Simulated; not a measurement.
## C₂H₄BFS, SMILES C=C(F)BS: a single point in a Gaussian basis, step by step

Computed with an electronic-structure code through its Python package.

Contents of `c2h4bfs.xyz`:
```text
9

C     0.73250    0.19040    1.51080
C    -0.08180   -0.31530    0.54870
F    -0.64350   -1.54550    0.73250
B    -0.29590    0.45560   -0.79610
S    -1.44400   -0.35790   -2.13440
H     1.12490    1.23620    1.37170
H     0.90140   -0.30280    2.42470
H     0.12400    1.53570   -0.99140
H    -0.32900   -0.94270   -2.68360
```

The cells in order, each with its output:

**Cell 1**
```python
from pathlib import Path
import json

import dft as az
```

**Cell 2**
```python
system = az.Crystal.molecule_from_extxyz("c2h4bfs.xyz")
```

**Cell 3**
```python
calc = (
    system.calculation()
    .basis(gaussian="cc-pVDZ")
    .functional(az.LibraryFunctional("PBE-QIDH"))
    .orbitals()
)
done = calc.run(runs_dir="out")
rep = done.report
```

**Cell 4**
```python
{key: value for key, value in rep.items() if isinstance(value, (int, float)) and "ev" in key}
```
Output:
```text
{'free_energy_ev': -16352.305524797232, 'reference_energy_ev': -16345.495937545697}
```

**Cell 5**
```python
rep["mean_field"]["state"]["spin_squared"]
```
Output:
```text
6.750155989720952e-14
```

**Cell 6**
```python
rep["free_energy_ev"]
```
Output:
```text
-16352.305524797232
```

**Cell 7**
```python
print(f"E = {rep['free_energy_ev']:.6f} eV = {rep['free_energy_ev'] / 27.211386246:.7f} Ha")
print("converged:", rep["converged"], " doubts:", rep["published_state_doubts"] or "none")
```
Output:
```text
E = -16352.305525 eV = -600.9361440 Ha
converged: True  doubts: none
```

**Cell 8**
```python
state = rep["mean_field"]["state"]
print(f"mean field: {state['energy']['hartree']:.7f} Ha, <S^2> = {abs(state['spin_squared']):.4f}, stability: {state.get('stability', {}).get('kind')}")
```
Output:
```text
mean field: -600.6858963 Ha, <S^2> = 0.0000, stability: minimum
```

**Cell 9**
```python
lines = Path(rep["orbitals_path"]).read_text().splitlines()
field_of = lambda key: [line.split("=")[1].strip() for line in lines if line.startswith(key)]
orbitals = [(27.211386 * float(e), s, float(n)) for e, s, n in zip(field_of("Ene="), field_of("Spin="), field_of("Occup="))]
homo = max(e for e, _, n in orbitals if n > 0.5)
lumo = min(e for e, _, n in orbitals if n < 0.5)
for e, spin, n in sorted(orbitals):
    if homo - 6 < e < lumo + 5:
        print(f"{spin:6s} {e:10.3f} eV  occupation {n:.0f}")
with open("c2h4bfs.json", "w") as handle:
    json.dump({k: rep[k] for k in ("free_energy_ev", "reference_energy_ev", "n_occupied", "n_virtual")}, handle, indent=1)
```
Output:
```text
Alpha     -14.591 eV  occupation 2
Alpha     -13.287 eV  occupation 2
Alpha     -12.976 eV  occupation 2
Alpha     -11.179 eV  occupation 2
Alpha      -9.988 eV  occupation 2
Alpha      -8.806 eV  occupation 2
Alpha      -0.672 eV  occupation 0
Alpha       2.788 eV  occupation 0
Alpha       3.329 eV  occupation 0
Alpha       3.835 eV  occupation 0
Alpha       4.142 eV  occupation 0
```

It writes `c2h4bfs.json`:
```json
{
 "free_energy_ev": -16352.305524797232,
 "reference_energy_ev": -16345.495937545697,
 "n_occupied": [
  14,
  14
 ],
 "n_virtual": [
  71,
  71
 ]
}
```

What to keep in mind:
- Total energies depend on the basis set; only differences at equal settings carry meaning.
- The geometry is a force-field or estimated start, not a minimum of this method, and the basis set is short of its limit.
- Alpha marks a spatial orbital of a restricted run, filled by both spins.
- Levels such as HOMO and LUMO are orbital energies: with these approximate functionals they aren't the ionisation energy and electron affinity, and their gap isn't the fundamental gap.
- It ran for 4.3 s on 1 thread of Arm Neoverse V2 (shared host), peak memory 0.22 GiB.

(Lines on the test bed's own set-up are left out of the output.)
